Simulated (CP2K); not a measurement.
**C2H4ClPSi (SMILES C#C[SiH](P)Cl) at PM3**

Aim: the vertical singlet–triplet gap of C2H4ClPSi at PM3, from 2 runs. 

The calculation is run with CP2K 2026.2.

2 further runs of the same task are left out: 2 set aside as unsound or not needed.

## (1) The molecule

The species is C2H4ClPSi (9 atoms), meant as a singlet with charge 0. SMILES: `C#C[SiH](P)Cl`. The coordinates come from a GFN2-xTB relaxation. This is one conformer, not always the lowest.

Bond lengths: C1–C2 1.203 Å, C2–Si3 1.854 Å, Si3–P4 2.252 Å, Si3–Cl5 2.026 Å, C1–H6 1.052 Å, Si3–H7 1.463 Å, P4–H8 1.384 Å, P4–H9 1.386 Å. Some angles: C1–C2–Si3 177.6°, C2–Si3–P4 113.3°, C2–Si3–Cl5 107.9°, P4–Si3–Cl5 107.9°, C2–C1–H6 179.5°, C2–Si3–H7 108.2°, P4–Si3–H7 109.6°, Cl5–Si3–H7 109.9°, Si3–P4–H8 94.2°, Si3–P4–H9 95.6°.

## (2) A single-point energy at PM3

job.inp reads:

```
&FORCE_EVAL
  METHOD QUICKSTEP
  &DFT
    &QS
      METHOD PM3
      EPS_DEFAULT 1.0E-10
      &SE
        &COULOMB
          CUTOFF [angstrom] 50
          RC_RANGE [angstrom] 0
        &END COULOMB
        &EXCHANGE
          CUTOFF [angstrom] 50
          RC_RANGE [angstrom] 0
        &END EXCHANGE
      &END SE
    &END QS
    # isolated system
    &POISSON
      PERIODIC NONE
      POISSON_SOLVER ANALYTIC
    &END POISSON
    # SCF settings
    &SCF
      SCF_GUESS ATOMIC
      EPS_SCF 1.0E-06
      MAX_SCF 100
      ADDED_MOS 2
      &DIAGONALIZATION
        ALGORITHM STANDARD
      &END DIAGONALIZATION
      &MIXING
        METHOD DIRECT_P_MIXING
        ALPHA 0.4
      &END MIXING
    &END SCF
    # extra output
    &PRINT
      &MOMENTS
        PERIODIC F
        REFERENCE COM
        MAX_MOMENT 1
      &END MOMENTS
      &MO ON
        ENERGIES T
        OCCUPATION_NUMBERS T
        NDIGITS 6
        &EACH
          QS_SCF 0
        &END EACH
        ADD_LAST NUMERIC
      &END MO
      &HIRSHFELD OFF
      &END HIRSHFELD
    &END PRINT
  &END DFT
  &SUBSYS
    # vacuum box
    &CELL
      ABC 11.4 11.5 13
      PERIODIC NONE
    &END CELL
    &COORD
      C      4.514330     7.278770     8.111350
      C      5.127910     7.020820     7.109690
      Si     6.029620     6.559050     5.557280
      P      5.986250     4.349650     5.124350
      Cl     5.135970     7.514280     4.010460
      H      3.983000     7.511520     8.989540
      H      7.417000     7.006210     5.683520
      H      6.308720     3.985720     6.420630
      H      4.627320     4.195430     5.347760
    &END COORD
  &END SUBSYS
&END FORCE_EVAL
&GLOBAL
  PROJECT_NAME job
  RUN_TYPE ENERGY
  PRINT_LEVEL MEDIUM
&END GLOBAL
```

Command:

```bash
OMP_NUM_THREADS=1 cp2k.psmp -i job.inp > job.out 2>&1
```

The program printed:

```text
CP2K| version string:                                       CP2K version 2026.2
[...]
 GLOBAL| Method name                                                        CP2K
[...]
 GLOBAL| Run type                                                         ENERGY
[...]
                             - Atoms:                                          9
[...]
                             - Spherical basis functions:                     24
[...]
 Number of electrons:                                                         28
[...]
     1 P_Mix/Diag. 0.40E+00    0.0     0.93592596       -24.1337011090 -2.41E+01
[...]
    18 DIIS/Diag.  0.15E-06    0.0     0.00000080       -29.7119906299 -7.57E-12
  *** SCF run converged in    18 steps ***
  Core-core repulsion energy [eV]:                           1485.08006395771372
  Core Hamiltonian energy [eV]:                             -1197.82927067037349
  Two-electron integral energy [eV]:                        -2191.51035092173652
  Electronic energy [eV]:                                   -2293.58444613124175
  Total energy [eV]:                                         -808.50438217352792
  Atomic reference energy [eV]:                               808.78824715910662
  Heat of formation [kcal/mol]:                                 6.54608259638322
[...]
 SE_DIPOLE| Moment [Debye]         -0.21988254       0.76263288      -2.43821781
 SE_DIPOLE| Derivative [a.u.]       0.00000000       0.00000000       0.00000000
 ENERGY| Total FORCE_EVAL ( QS ) energy [hartree]            -29.711990629933631
[...]
```

Run time: 1.1 s. Hardware: 1 thread of Intel Xeon Platinum 8259CL at 2.50GHz (Skylake/Cascade Lake), shared host; peak memory 0.19 GiB.

## (3) The triplet at the same level

molecule.inp reads:

```
&GLOBAL
  PROJECT molecule
  RUN_TYPE ENERGY
  PRINT_LEVEL MEDIUM
&END GLOBAL

&FORCE_EVAL
  METHOD QS
  &DFT
    MULTIPLICITY 3
    LSD T
    # Quickstep
    &QS
      METHOD PM3
      EPS_DEFAULT 1.0E-10
      &SE
        &COULOMB
          CUTOFF [angstrom] 50
          RC_RANGE [angstrom] 0
        &END COULOMB
        &EXCHANGE
          CUTOFF [angstrom] 50
          RC_RANGE [angstrom] 0
        &END EXCHANGE
      &END SE
    &END QS
    # no periodic images
    &POISSON
      PERIODIC NONE
      POISSON_SOLVER ANALYTIC
    &END POISSON
    &SCF
      SCF_GUESS ATOMIC
      EPS_SCF 1.0E-06
      MAX_SCF 40
      &OT
        MINIMIZER DIIS
        PRECONDITIONER FULL_ALL
      &END OT
      &OUTER_SCF
        EPS_SCF 1.0E-06
        MAX_SCF 8
      &END OUTER_SCF
    &END SCF
    # extra output
    &PRINT
      &MOMENTS
        PERIODIC F
        REFERENCE COM
        MAX_MOMENT 1
      &END MOMENTS
      &MO_CUBES
        NLUMO 1
        NHOMO -1
        WRITE_CUBE F
      &END MO_CUBES
      &HIRSHFELD OFF
      &END HIRSHFELD
    &END PRINT
  &END DFT
  &SUBSYS
    # vacuum box
    &CELL
      ABC 11.4 11.5 13
      PERIODIC NONE
    &END CELL
    &COORD
      C      4.514330     7.278770     8.111350
      C      5.127910     7.020820     7.109690
      Si     6.029620     6.559050     5.557280
      P      5.986250     4.349650     5.124350
      Cl     5.135970     7.514280     4.010460
      H      3.983000     7.511520     8.989540
      H      7.417000     7.006210     5.683520
      H      6.308720     3.985720     6.420630
      H      4.627320     4.195430     5.347760
    &END COORD
  &END SUBSYS
&END FORCE_EVAL
```

Command:

```bash
OMP_NUM_THREADS=1 cp2k.psmp -i molecule.inp -o molecule.out
```

The program printed:

```text
CP2K| version string:                                       CP2K version 2026.2
[...]
 GLOBAL| Method name                                                        CP2K
[...]
 GLOBAL| Run type                                                         ENERGY
[...]
                             - Atoms:                                          9
[...]
                             - Spherical basis functions:                     24
[...]
 Number of electrons:                                                         15
[...]
     1 OT DIIS     0.15E+00    0.0     0.14127713       -25.0802373180 -2.51E+01
[...]
    33 OT DIIS     0.15E+00    0.0     0.00000086       -29.6344804246 -5.18E-09
  *** SCF run converged in    33 steps ***
  Core-core repulsion energy [eV]:                           1485.08006395771372
  Core Hamiltonian energy [eV]:                             -1193.48228825226920
  Two-electron integral energy [eV]:                        -2195.98599585842567
  Electronic energy [eV]:                                   -2291.47528618148226
  Total energy [eV]:                                         -806.39522222376854
  Atomic reference energy [eV]:                               808.78824715910662
  Heat of formation [kcal/mol]:                                55.18447035654639
[...]
 SE_DIPOLE| Moment [Debye]         -0.51034664       3.04652689      -1.32572158
 SE_DIPOLE| Derivative [a.u.]       0.00000000       0.00000000       0.00000000
 *** WARNING in qs_scf_post_se.F:140 :: Printing of MO cube files not ***
 *** implemented for Semi-Empirical method.                           ***
 ENERGY| Total FORCE_EVAL ( QS ) energy [hartree]            -29.634480424613763
[...]
```

It took 3.3 s on 1 thread of Intel Xeon Platinum 8259CL at 2.50GHz (Skylake/Cascade Lake), shared host; peak memory 0.19 GiB.

## (4) Results

At PM3:

| quantity | value |
| --- | --- |
| singlet: total energy | -29.71199 Eh |
| singlet: dipole moment | 2.56 D |
| singlet: HOMO energy | -8.84 eV |
| singlet: LUMO energy | -1.40 eV |
| singlet: HOMO–LUMO gap | 7.44 eV |
| singlet: heat of formation | 6.5 kcal/mol |
| triplet: total energy | -29.63448 Eh |
| triplet: dipole moment | 3.36 D |
| triplet: heat of formation | 55.2 kcal/mol |
| vertical energy of the triplet above the singlet | 2.109 eV |

**Reading.** At this shape the triplet lies 2.11 eV (204 kJ/mol) above the singlet.
